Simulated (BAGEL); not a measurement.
# C3H3BN2 (SMILES CB(C#N)C#N): HF/def2-SVP (density fitting with cc-pvqz-jkfit)

Aim: the energy change on altering one bond length of C3H3BN2 at HF/def2-SVP (density fitting with cc-pvqz-jkfit), from 2 runs. 

The results are computed with BAGEL 1.2.2.

3 further runs of the same task are left out: 2 that didn't finish, 1 set aside as unsound or not needed.

**1. Starting point**

C3H3BN2: 9 atoms, total charge 0, spin state singlet. SMILES: `CB(C#N)C#N`. Geometry: relaxed at PBE0-D4/def2-TZVP.

Bond lengths: C1–B2 1.544 Å, B2–C3 1.532 Å, C3–N4 1.152 Å, B2–C5 1.532 Å, C5–N6 1.152 Å, C1–H7 1.102 Å, C1–H8 1.090 Å, C1–H9 1.090 Å. Some angles: C1–B2–C3 121.5°, C1–B2–C5 121.5°, C3–B2–C5 116.9°, B2–C3–N4 178.2°, B2–C5–N6 178.3°, B2–C1–H7 105.6°, B2–C1–H8 113.4°, B2–C1–H9 113.5°, H7–C1–H8 106.3°, H7–C1–H9 106.4°.

**2. A single-point energy at HF/def2-SVP (density fitting with cc-pvqz-jkfit)**

File input.json:

```json
{ "bagel": [

{
  "title": "molecule",
  "basis": "svp",
  "df_basis": "cc-pvqz-jkfit",
  "angstrom": "true",
  "geometry": [
    { "atom": "C", "xyz": [      -0.394000,      -0.580900,       0.985200 ] },
    { "atom": "B", "xyz": [       0.161500,       0.158400,      -0.251000 ] },
    { "atom": "C", "xyz": [       0.828000,      -0.599000,      -1.404100 ] },
    { "atom": "N", "xyz": [       1.327400,      -1.198500,      -2.252300 ] },
    { "atom": "C", "xyz": [       0.022200,       1.676300,      -0.406500 ] },
    { "atom": "N", "xyz": [      -0.094800,       2.819700,      -0.490600 ] },
    { "atom": "H", "xyz": [      -1.433900,      -0.843700,       0.730200 ] },
    { "atom": "H", "xyz": [       0.116700,      -1.521300,       1.194100 ] },
    { "atom": "H", "xyz": [      -0.444700,       0.042800,       1.878000 ] }
  ]
},

{
  "title": "hf"
},

{
  "title": "print",
  "file": "orbitals.molden",
  "orbitals": "true"
}

]}
```

Started as:

```
$ BAGEL_NUM_THREADS=1 BAGEL input.json > input.out
```

The log of the run:

```text
* using 1 threads per process

  ===============================================================
  ===============================================================

  *** Geometry ***

  { "atom" : "C", "xyz" : [     -0.744552,     -1.097742,      1.861758 ] },
  { "atom" : "B", "xyz" : [      0.305191,      0.299333,     -0.474321 ] },
  { "atom" : "C", "xyz" : [      1.564693,     -1.131946,     -2.653364 ] },
  { "atom" : "N", "xyz" : [      2.508422,     -2.264837,     -4.256230 ] },
  { "atom" : "C", "xyz" : [      0.041952,      3.167748,     -0.768174 ] },
  { "atom" : "N", "xyz" : [     -0.179146,      5.328461,     -0.927100 ] },
  { "atom" : "H", "xyz" : [     -2.709678,     -1.594362,      1.379878 ] },
  { "atom" : "H", "xyz" : [      0.220531,     -2.874840,      2.256522 ] },
  { "atom" : "H", "xyz" : [     -0.840361,      0.080880,      3.548906 ] },

  Number of auxiliary basis functions:      789

  Since a DF basis is specified, we compute 2- and 3-index integrals:
    o Being stored without compression. Storage requirement is 0.062 GB

  Number of basis functions:       99
  Number of electrons      :       40

    * METHOD: MOLECULE                             0.64

  *** RHF ***

  === Nuclear Repulsion ===
   159.2929053776

      * DIIS with orbital gradients will be used.

  === RHF iteration (svp) ===
      0       -248.54183641          0.01591760           0.11
      1       -248.64976394          0.01330366           0.15
      2       -248.74334498          0.00245822           0.11
      3       -248.74797319          0.00078940           0.11
      4       -248.74851833          0.00016226           0.11
      5       -248.74856416          0.00008495           0.11
      6       -248.74858122          0.00004564           0.11
      7       -248.74858780          0.00001856           0.11
      8       -248.74858895          0.00000577           0.11
      9       -248.74858899          0.00000304           0.11
     10       -248.74858899          0.00000095           0.12
     11       -248.74858899          0.00000023           0.12
     12       -248.74858899          0.00000007           0.11
     13       -248.74858899          0.00000004           0.11
     14       -248.74858899          0.00000002           0.11
     15       -248.74858899          0.00000001           0.11
    * SCF iteration converged.

    * Permanent dipole moment:
           (    0.526437,     0.696379,    -1.161718) a.u.

    * METHOD: HF                                   2.01

    * METHOD: PRINT                                0.01

  ===============================================================
```

It took 3 s on 1 thread of Intel Xeon 6975P-C (Granite Rapids), shared host; peak memory 0.2 GiB.

**3. The distorted shape**

File input.json:

```json
{ "bagel" : [

{
  "title" : "molecule",
  "basis" : "svp",
  "df_basis" : "cc-pvqz-jkfit",
  "angstrom" : true,
  "geometry" : [
    { "atom" : "C", "xyz" : [   -0.649357,   -0.110688,    0.880747 ] },
    { "atom" : "B", "xyz" : [   -0.093857,    0.628612,   -0.355453 ] },
    { "atom" : "C", "xyz" : [    0.572643,   -0.128788,   -1.508553 ] },
    { "atom" : "N", "xyz" : [    1.072043,   -0.728288,   -2.356753 ] },
    { "atom" : "C", "xyz" : [   -0.233157,    2.146512,   -0.510953 ] },
    { "atom" : "N", "xyz" : [   -0.350157,    3.289912,   -0.595053 ] },
    { "atom" : "H", "xyz" : [   -1.689257,   -0.373488,    0.625747 ] },
    { "atom" : "H", "xyz" : [    0.116700,   -1.521300,    1.194100 ] },
    { "atom" : "H", "xyz" : [   -0.700057,    0.513012,    1.773547 ] }
  ]
},
{ "title" : "hf" },
{ "title" : "print", "file" : "orbitals.molden", "orbitals" : true }

]}
```

Started as:

```
$ BAGEL_NUM_THREADS=1 BAGEL input.json > input.out
```

The log of the run:

```text
* using 1 threads per process

  ===============================================================
  ===============================================================

  *** Geometry ***

  { "atom" : "C", "xyz" : [     -1.227107,     -0.209170,      1.664371 ] },
  { "atom" : "B", "xyz" : [     -0.177364,      1.187905,     -0.671709 ] },
  { "atom" : "C", "xyz" : [      1.082138,     -0.243374,     -2.850752 ] },
  { "atom" : "N", "xyz" : [      2.025868,     -1.376265,     -4.453618 ] },
  { "atom" : "C", "xyz" : [     -0.440603,      4.056320,     -0.965561 ] },
  { "atom" : "N", "xyz" : [     -0.661701,      6.217033,     -1.124487 ] },
  { "atom" : "H", "xyz" : [     -3.192233,     -0.705790,      1.182490 ] },
  { "atom" : "H", "xyz" : [      0.220531,     -2.874840,      2.256522 ] },
  { "atom" : "H", "xyz" : [     -1.322916,      0.969452,      3.351518 ] },

  Number of auxiliary basis functions:      789

  Since a DF basis is specified, we compute 2- and 3-index integrals:
    o Being stored without compression. Storage requirement is 0.062 GB

  Number of basis functions:       99
  Number of electrons      :       40

    * METHOD: MOLECULE                             0.62

  *** RHF ***

  === Nuclear Repulsion ===
   157.7106415894

      * DIIS with orbital gradients will be used.

  === RHF iteration (svp) ===
      0       -248.44858345          0.01562458           0.12
      1       -248.56808339          0.01294987           0.12
      2       -248.65757989          0.00254848           0.10
      3       -248.66262973          0.00092956           0.10
      4       -248.66339958          0.00019934           0.10
      5       -248.66345591          0.00009581           0.10
      6       -248.66347676          0.00005233           0.10
      7       -248.66348496          0.00002367           0.10
      8       -248.66348651          0.00001388           0.10
      9       -248.66348678          0.00000499           0.10
     10       -248.66348680          0.00000299           0.10
     11       -248.66348681          0.00000054           0.12
     12       -248.66348681          0.00000018           0.11
     13       -248.66348681          0.00000008           0.10
     14       -248.66348681          0.00000005           0.10
     15       -248.66348681          0.00000003           0.10
     16       -248.66348681          0.00000002           0.11
     17       -248.66348681          0.00000001           0.11
     18       -248.66348681          0.00000001           0.11
    * SCF iteration converged.

    * Permanent dipole moment:
           (    0.589052,     0.555864,    -1.122211) a.u.

    * METHOD: HF                                   2.25

    * METHOD: PRINT                                0.01

  ===============================================================
```

It took 3.3 s on 1 thread of Intel Xeon 6975P-C (Granite Rapids), shared host; peak memory 0.2 GiB.

**4. Results**

At HF/def2-SVP (density fitting with cc-pvqz-jkfit):

```
                                                         quantity          value
                                        first shape: total energy  -248.74859 Eh
                                       first shape: dipole moment         3.69 D
                                         first shape: HOMO energy      -13.52 eV
                                         first shape: LUMO energy       -0.03 eV
                                       first shape: HOMO–LUMO gap       13.49 eV
                                    distorted shape: total energy  -248.66349 Eh
                                   distorted shape: dipole moment         3.52 D
                                     distorted shape: HOMO energy      -12.79 eV
                                     distorted shape: LUMO energy       -0.18 eV
                                   distorted shape: HOMO–LUMO gap       12.61 eV
energy change with the C1–H8 bond stretched from 1.090 to 1.635 Å       2.316 eV
```

What this shows: With the C1–H8 bond stretched from 1.090 to 1.635 Å the energy rises by 2.32 eV (223 kJ/mol). The first shape isn't relaxed at this level, so the change isn't measured from a minimum.
